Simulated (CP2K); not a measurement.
# GeH3O (SMILES [O][GeH3]): U-revPBE-D3(BJ)/TZV2P-MOLOPT-PBE-GTH (core potential)

What is the vertical doublet–quartet gap of GeH3O at U-revPBE-D3(BJ)/TZV2P-MOLOPT-PBE-GTH (core potential)? 

Program for the calculation: CP2K 2026.2.

1 further run of the same task is left out (set aside as unsound or not needed).

### Step 1. Starting point

GeH3O: 5 atoms, total charge 0, spin state doublet. As SMILES, `[O][GeH3]`. Geometry: relaxed at PBE0-D4/def2-TZVP.

Bond lengths: O1–Ge2 1.795 Å, Ge2–H3 1.536 Å, Ge2–H4 1.536 Å, Ge2–H5 1.537 Å. Angles: O1–Ge2–H3 109.7°, O1–Ge2–H4 109.7°, O1–Ge2–H5 102.4°, H3–Ge2–H4 111.5°, H3–Ge2–H5 111.6°, H4–Ge2–H5 111.6°.

### Step 2. The energy at U-revPBE-D3(BJ)/TZV2P-MOLOPT-PBE-GTH (core potential)

Input file molecule.inp:

```
&GLOBAL
  PROJECT molecule
  RUN_TYPE ENERGY
  PRINT_LEVEL MEDIUM
&END GLOBAL

&FORCE_EVAL
  METHOD QUICKSTEP
  &DFT
    BASIS_SET_FILE_NAME BASIS_MOLOPT_UZH
    POTENTIAL_FILE_NAME POTENTIAL_UZH
    CHARGE 0
    MULTIPLICITY 2
    SPIN_POLARIZED T
    &QS
      METHOD GPW
      EPS_DEFAULT 1.0E-10
    &END QS
    &MGRID
      CUTOFF 400
      REL_CUTOFF 50
      NGRIDS 4
    &END MGRID
    &POISSON
      PERIODIC NONE
      POISSON_SOLVER MULTIPOLE
    &END POISSON
    &SCF
      SCF_GUESS ATOMIC
      EPS_SCF 1.0E-06
      MAX_SCF 40
      &OT ON
        MINIMIZER DIIS
        PRECONDITIONER FULL_SINGLE_INVERSE
      &END OT
      &OUTER_SCF
        EPS_SCF 1.0E-06
        MAX_SCF 10
      &END OUTER_SCF
    &END SCF
    &XC
      &XC_FUNCTIONAL
        &PBE
          PARAMETRIZATION REVPBE
        &END PBE
      &END XC_FUNCTIONAL
      &VDW_POTENTIAL
        POTENTIAL_TYPE PAIR_POTENTIAL
        &PAIR_POTENTIAL
          TYPE DFTD3(BJ)
          PARAMETER_FILE_NAME dftd3.dat
          REFERENCE_FUNCTIONAL revPBE
          R_CUTOFF 15
        &END PAIR_POTENTIAL
      &END VDW_POTENTIAL
    &END XC
    &PRINT
      &MOMENTS
        PERIODIC F
        REFERENCE COM
        MAX_MOMENT 1
      &END MOMENTS
      &MO_CUBES
        NLUMO 1
        NHOMO -1
        WRITE_CUBE F
      &END MO_CUBES
      &HIRSHFELD OFF
      &END HIRSHFELD
    &END PRINT
  &END DFT
  &SUBSYS
    &CELL
      ABC [angstrom] 9.5 9.5 9.4
      PERIODIC NONE
    &END CELL
    &COORD
      O      3.510200     5.340950     5.876000
      Ge     5.026400     4.866050     5.041800
      H      4.791900     4.831150     3.524000
      H      5.502100     3.504250     5.570200
      H      5.989800     5.995750     5.440100
    &END COORD
    &KIND O
      BASIS_SET TZV2P-MOLOPT-PBE-GTH-q6
      POTENTIAL GTH-PBE-q6
    &END KIND
    &KIND Ge
      BASIS_SET TZV2P-MOLOPT-PBE-GTH-q4
      POTENTIAL GTH-PBE-q4
    &END KIND
    &KIND H
      BASIS_SET TZV2P-MOLOPT-PBE-GTH-q1
      POTENTIAL GTH-PBE-q1
    &END KIND
  &END SUBSYS
&END FORCE_EVAL
```

On the command line:

```sh
$ OMP_NUM_THREADS=1 cp2k.psmp molecule.inp > molecule.out
```

Log:

```text
CP2K| version string:                                       CP2K version 2026.2
[...]
 GLOBAL| Method name                                                        CP2K
[...]
 GLOBAL| Run type                                                         ENERGY
[...]
 DFT| Spin unrestricted (spin-polarized) Kohn-Sham calculation               UKS
 DFT| Multiplicity                                                             2
[...]
 DFT| Charge                                                                   0
[...]
 FUNCTIONAL| PBE:
[...]
 QS| Method:                                                                 GPW
[...]
 QS| Density cutoff [a.u.]:                                                200.0
[...]
 QS| Relative density cutoff [a.u.]:                                        25.0
[...]
                             - Atoms:                                          5
[...]
                             - Spherical basis functions:                    100
[...]
 Number of electrons:                                                          7
[...]
     1 OT DIIS     0.80E-01    1.6     0.06178493       -20.6771062816 -2.07E+01
[...]
    27 OT DIIS     0.80E-01    1.7     0.00000083       -21.6534519371 -1.47E-09
  *** SCF run converged in    27 steps ***
[...]
  Overlap energy of the core charge distribution:               0.00000203146990
  Self energy of the core charge distribution:                -54.11208610379977
  Core Hamiltonian energy:                                     15.09856116878661
  Hartree energy:                                              23.03734779741893
  Exchange-correlation energy:                                 -5.67199778441973
  Dispersion energy:                                           -0.00527904659310
  Total energy:                                               -21.65345193713715
[...]
                     Mulliken Population Analysis
 #  Atom  Element  Kind  Atomic population (alpha,beta) Net charge  Spin moment
       1     O        1         3.724242     2.794882    -0.519124     0.929359
       2     Ge       2         1.555449     1.583076     0.861475    -0.027626
       3     H        3         0.563852     0.554986    -0.118838     0.008866
       4     H        3         0.566904     0.551486    -0.118390     0.015418
       5     H        3         0.589552     0.515570    -0.105123     0.073982
 # Total charge and spin        7.000000     6.000000    -0.000000     1.000000
[...]
  Dipole moment [Debye]
    X=  0.1831793E+01 Y= -0.5342406E+00 Z= -0.9648618E+00  Total=      2.1381855
[...]
 HOMO - LUMO gap [eV] :    1.154869
 ENERGY| Total FORCE_EVAL ( QS ) energy [hartree]            -21.653451937137152
[...]
```

Wall time 1.9 min (1 thread of Intel Xeon 6975P-C (Granite Rapids), shared host); peak memory 0.98 GiB.

### Step 3. The quartet, same level

Input file calc.inp:

```
&GLOBAL
 PROJECT_NAME calc
 RUN_TYPE ENERGY
 PRINT_LEVEL MEDIUM
&END GLOBAL

&FORCE_EVAL
 METHOD QS
 &DFT
  BASIS_SET_FILE_NAME BASIS_MOLOPT_UZH
  POTENTIAL_FILE_NAME POTENTIAL_UZH
  MULTIPLICITY 4
  UNRESTRICTED_KOHN_SHAM T
  # Quickstep
  &QS
   METHOD GPW
   EPS_DEFAULT 1.0E-10
  &END QS
  # plane-wave cutoff in Ry
  &MGRID
   CUTOFF 400
   REL_CUTOFF 50
   NGRIDS 4
  &END MGRID
  &POISSON
   PERIODIC NONE
   POISSON_SOLVER MULTIPOLE
  &END POISSON
  # self-consistent field
  &SCF
   SCF_GUESS ATOMIC
   EPS_SCF 1.0E-06
   MAX_SCF 30
   &OT
    MINIMIZER CG
    PRECONDITIONER FULL_ALL
   &END OT
   &OUTER_SCF
    EPS_SCF 1.0E-06
    MAX_SCF 8
   &END OUTER_SCF
  &END SCF
  # functional
  &XC
   &XC_FUNCTIONAL
    &PBE
     PARAMETRIZATION REVPBE
    &END PBE
   &END XC_FUNCTIONAL
   &VDW_POTENTIAL
    POTENTIAL_TYPE PAIR_POTENTIAL
    &PAIR_POTENTIAL
     TYPE DFTD3(BJ)
     PARAMETER_FILE_NAME dftd3.dat
     REFERENCE_FUNCTIONAL revPBE
     R_CUTOFF 15
    &END PAIR_POTENTIAL
   &END VDW_POTENTIAL
  &END XC
  # extra output
  &PRINT
   &MOMENTS
    PERIODIC F
    REFERENCE COM
    MAX_MOMENT 1
   &END MOMENTS
   &MO_CUBES
    NLUMO 3
    NHOMO -1
    WRITE_CUBE F
   &END MO_CUBES
   &HIRSHFELD OFF
   &END HIRSHFELD
  &END PRINT
 &END DFT
 &SUBSYS
  &CELL
   ABC 9.5 9.5 9.4
   PERIODIC NONE
  &END CELL
  &COORD
   O     -1.443900     0.418600     0.777300
   Ge     0.072300    -0.056300    -0.056900
   H     -0.162200    -0.091200    -1.574700
   H      0.548000    -1.418100     0.471500
   H      1.035700     1.073400     0.341400
  &END COORD
  &TOPOLOGY
   &CENTER_COORDINATES
   &END CENTER_COORDINATES
  &END TOPOLOGY
  &KIND O
   BASIS_SET TZV2P-MOLOPT-PBE-GTH-q6
   POTENTIAL GTH-PBE-q6
  &END KIND
  &KIND Ge
   BASIS_SET TZV2P-MOLOPT-PBE-GTH-q4
   POTENTIAL GTH-PBE-q4
  &END KIND
  &KIND H
   BASIS_SET TZV2P-MOLOPT-PBE-GTH-q1
   POTENTIAL GTH-PBE-q1
  &END KIND
 &END SUBSYS
&END FORCE_EVAL
```

On the command line:

```sh
$ OMP_NUM_THREADS=1 cp2k.psmp calc.inp > calc.out
```

Log, shortened:

```text
CP2K| version string:                                       CP2K version 2026.2
[...]
 GLOBAL| Method name                                                        CP2K
[...]
 GLOBAL| Run type                                                         ENERGY
[...]
 DFT| Spin unrestricted (spin-polarized) Kohn-Sham calculation               UKS
 DFT| Multiplicity                                                             4
[...]
 DFT| Charge                                                                   0
[...]
 FUNCTIONAL| PBE:
[...]
 QS| Method:                                                                 GPW
[...]
 QS| Density cutoff [a.u.]:                                                200.0
[...]
 QS| Relative density cutoff [a.u.]:                                        25.0
[...]
                             - Atoms:                                          5
[...]
                             - Spherical basis functions:                    100
[...]
 Number of electrons:                                                          8
[...]
     1 OT CG       0.15E+00    2.0     0.05521036       -20.7034285473 -2.07E+01
[...]
     4 OT CG       0.23E+00    1.5     0.00000066       -21.4378908804 -3.87E-10
  *** SCF run converged in     4 steps ***
[...]
  Overlap energy of the core charge distribution:               0.00000203146990
  Self energy of the core charge distribution:                -54.11208610379977
  Core Hamiltonian energy:                                     15.08888036280129
  Hartree energy:                                              23.17013759023119
  Exchange-correlation energy:                                 -5.57954571446116
  Dispersion energy:                                           -0.00527904659310
  Total energy:                                               -21.43789088035164
[...]
                     Mulliken Population Analysis
 #  Atom  Element  Kind  Atomic population (alpha,beta) Net charge  Spin moment
       1     O        1         3.730496     2.306788    -0.037284     1.423708
       2     Ge       2         2.489907     1.391207     0.118886     1.098699
       3     H        3         0.591273     0.433427    -0.024699     0.157846
[...]
  Dipole moment [Debye]
    X= -0.3733978E+00 Y=  0.3155453E+00 Z=  0.3232563E+00  Total=      0.5860797
[...]
 HOMO - LUMO gap [eV] :    1.999011
 ENERGY| Total FORCE_EVAL ( QS ) energy [hartree]            -21.437890880351642
[...]
```

Run time: 89 s. Hardware: 1 thread of Intel Xeon 6975P-C (Granite Rapids), shared host; peak memory 0.98 GiB.

### Step 4. Results

At U-revPBE-D3(BJ)/TZV2P-MOLOPT-PBE-GTH (core potential):

| quantity | value |
| --- | --- |
| doublet: total energy | -21.65345 Eh |
| doublet: dipole moment | 2.14 D |
| doublet: HOMO energy (highest over α and β) | -6.61 eV |
| doublet: LUMO energy (lowest over α and β) | -5.46 eV |
| doublet: dispersion energy | -13.86 kJ/mol |
| doublet: ⟨S²⟩ | 0.754 |
| quartet: total energy | -21.43789 Eh |
| quartet: dipole moment | 0.59 D |
| quartet: HOMO energy (highest over α and β) | -1.64 eV |
| quartet: dispersion energy | -13.86 kJ/mol |
| quartet: ⟨S²⟩ | 3.757 |
| vertical energy of the quartet above the doublet | 5.866 eV |

At this shape the quartet lies 5.87 eV (566 kJ/mol) above the doublet.
